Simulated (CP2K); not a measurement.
# CH4BNO (SMILES [H]/N=C(/B)O), run twice

Wanted: the energy of CH4BNO, AM1.

The results are computed with CP2K 2026.2.

1 further run of the same task is left out (set aside as unsound or not needed).

## Step 1: The system as given

The species is CH4BNO (8 atoms), meant as a singlet with charge 0. As SMILES, `[H]/N=C(/B)O`. The shape is that of a GFN2-xTB optimisation. This is one conformer, not always the lowest.

Bond lengths: B1–C2 1.575 Å, C2–N3 1.265 Å, C2–O4 1.358 Å, B1–H5 1.165 Å, B1–H6 1.163 Å, N3–H7 1.023 Å, O4–H8 0.971 Å. Angles: B1–C2–N3 120.4°, B1–C2–O4 115.7°, N3–C2–O4 123.9°, C2–B1–H5 118.9°, C2–B1–H6 118.3°, C2–N3–H7 115.9°, C2–O4–H8 111.5°, H5–B1–H6 122.9°.

## Step 2: First attempt

molecule.xyz

```xyz
8

B     -0.668270     1.178260    -0.360730
C      0.110540    -0.124620     0.060460
N      1.208820    -0.041750     0.682800
O     -0.475800    -1.299380    -0.287890
H     -1.680460     1.069840    -0.926340
H     -0.203340     2.209180    -0.091500
H      1.655280    -0.930460     0.923140
H      0.053230    -2.061060     0.000070
```

job.inp

```
&GLOBAL
    PROJECT job
    RUN_TYPE ENERGY
    PRINT_LEVEL MEDIUM
&END
&FORCE_EVAL
    METHOD QUICKSTEP
    &DFT
        # Quickstep
        &QS
            METHOD AM1
            EPS_DEFAULT 1.0E-10
            &SE
                &COULOMB
                    CUTOFF [angstrom] 50
                    RC_RANGE [angstrom] 0
                &END
                &EXCHANGE
                    CUTOFF [angstrom] 50
                    RC_RANGE [angstrom] 0
                &END
            &END
        &END
        &POISSON
            PERIODIC NONE
            POISSON_SOLVER ANALYTIC
        &END
        # self-consistent field
        &SCF
            SCF_GUESS ATOMIC
            EPS_SCF 1.0E-06
            MAXSCF 80
            ADDED_MOS 8
            &DIAGONALIZATION
                ALGORITHM STANDARD
            &END
            &MIXING
                METHOD DIRECT_P_MIXING
                ALPHA 0.4
            &END
        &END
        # extra output
        &PRINT
            &MOMENTS
                PERIODIC F
                REFERENCE COM
                MAX_MOMENT 1
            &END
            &MO ON
                ENERGIES T
                OCCUPATION_NUMBERS T
                NDIGITS 6
                &EACH
                    QS_SCF 0
                &END
                ADD_LAST NUMERIC
            &END
            &HIRSHFELD OFF
            &END
        &END
    &END
    # structure
    &SUBSYS
        &CELL
            ABC 11.3 12.3 9.8
            PERIODIC NONE
        &END
        &TOPOLOGY
            COORD_FILE_NAME molecule.xyz
            COORD_FILE_FORMAT XYZ
            &CENTER_COORDINATES
            &END
        &END
    &END
&END
```

Launch:

```bash
$ OMP_NUM_THREADS=1 cp2k.psmp -i job.inp -o job.out
```

Output:

```text
Possible matches for unknown keyword

 MAXSCF

   keyword MAX_SCF in section %__ROOT__%FORCE_EVAL%DFT%SCF score:  109
   keyword MAX_SCF in section %__ROOT__%FORCE_EVAL%DFT%XAS%SCF score:  109
   keyword EPS_SCF in section %__ROOT__%FORCE_EVAL%DFT%SCF score:  106
   enum MOPAC in section %__ROOT__%FORCE_EVAL%DFT%SCF for keyword SCF_GUESS score:  106
   keyword ROKS_F in section %__ROOT__%FORCE_EVAL%DFT%SCF score:  106

 *******************************************************************************
 *   ___                                                                       *
 *  /   \                                                                      *
 * [ABORT]                                                                     *
 *  \___/             found an unknown keyword MAXSCF in section SCF           *
 *    |                                                                        *
 *  O/|                                                                        *
 * /| |                                                                        *
 * / \                                               input/input_parsing.F:253 *
 *******************************************************************************

 ===== Routine Calling Stack =====

            5 section_vals_parse
            4 section_vals_parse
            3 section_vals_parse
            2 section_vals_parse
            1 read_input
```

It took 1.2 s on 1 thread of Intel Xeon Platinum 8488C (Sapphire Rapids), shared host; peak memory 0.16 GiB.

## Step 3: What went wrong

The program refused the input.

The telling line is `\___/             found an unknown keyword MAXSCF in section SCF`. The cause is that the input text is malformed or holds a word that the program doesn't know.

## Step 4: The mended input

molecule.xyz is that of step 2.

qs.inp

```
&GLOBAL
   PROJECT qs
   RUN_TYPE ENERGY
   PRINT_LEVEL MEDIUM
&END GLOBAL
&FORCE_EVAL
   METHOD Quickstep
   &DFT
      &QS
         METHOD AM1
         EPS_DEFAULT 1.0E-10
         &SE
            &COULOMB
               CUTOFF [angstrom] 50
               RC_RANGE [angstrom] 0
            &END COULOMB
            &EXCHANGE
               CUTOFF [angstrom] 50
               RC_RANGE [angstrom] 0
            &END EXCHANGE
         &END SE
      &END QS
      &POISSON
         PERIODIC NONE
         POISSON_SOLVER ANALYTIC
      &END POISSON
      &SCF
         SCF_GUESS ATOMIC
         EPS_SCF 1.0E-06
         MAX_SCF 80
         ADDED_MOS 8
         &DIAGONALIZATION
            ALGORITHM STANDARD
         &END DIAGONALIZATION
         &MIXING
            METHOD DIRECT_P_MIXING
            ALPHA 0.4
         &END MIXING
      &END SCF
      &PRINT
         &MOMENTS
            PERIODIC F
            REFERENCE COM
            MAX_MOMENT 1
         &END MOMENTS
         &MO ON
            ENERGIES T
            OCCUPATION_NUMBERS T
            NDIGITS 6
            &EACH
               QS_SCF 0
            &END EACH
            ADD_LAST NUMERIC
         &END MO
         &HIRSHFELD OFF
         &END HIRSHFELD
      &END PRINT
   &END DFT
   &SUBSYS
      &CELL
         ABC 11.3 12.3 9.8
         PERIODIC NONE
      &END CELL
      &TOPOLOGY
         COORD_FILE_NAME molecule.xyz
         COORD_FILE_FORMAT XYZ
         &CENTER_COORDINATES
         &END CENTER_COORDINATES
      &END TOPOLOGY
   &END SUBSYS
&END FORCE_EVAL
```

Launch:

```bash
$ OMP_NUM_THREADS=1 cp2k.psmp qs.inp > qs.out
```

Output:

```text
CP2K| version string:                                       CP2K version 2026.2
[...]
 GLOBAL| Method name                                                        CP2K
[...]
 GLOBAL| Run type                                                         ENERGY
[...]
                             - Atoms:                                          8
[...]
                             - Spherical basis functions:                     20
[...]
 Number of electrons:                                                         22
[...]
     1 P_Mix/Diag. 0.40E+00    0.0     0.75007177       -22.4663487735 -2.25E+01
[...]
    17 DIIS/Diag.  0.15E-06    0.0     0.00000015       -28.6200802886 -1.93E-12
  *** SCF run converged in    17 steps ***
  Core-core repulsion energy [eV]:                           1305.54260334224978
  Core Hamiltonian energy [eV]:                             -1247.76241860464120
  Two-electron integral energy [eV]:                        -1673.14435095461431
  Electronic energy [eV]:                                   -2084.33459408194858
  Total energy [eV]:                                         -778.79199073969858
  Atomic reference energy [eV]:                               778.44132105626488
  Heat of formation [kcal/mol]:                                -8.08663564872302
[...]
 SE_DIPOLE| Moment [Debye]          0.20116958       1.07350456       0.12802600
 SE_DIPOLE| Derivative [a.u.]       0.00000000       0.00000000       0.00000000
 ENERGY| Total FORCE_EVAL ( QS ) energy [hartree]            -28.620080288642022
[...]
```

Wall time 1.1 s (1 thread of Intel Xeon Platinum 8488C (Sapphire Rapids), shared host); peak memory 0.19 GiB.

## Step 5: Outcome

At AM1:

| quantity | value |
| --- | --- |
| total energy | -28.62008 Eh |
| dipole moment | 1.10 D |
| HOMO energy | -11.08 eV |
| LUMO energy | 0.40 eV |
| HOMO–LUMO gap | 11.48 eV |
| heat of formation | -8.1 kcal/mol |
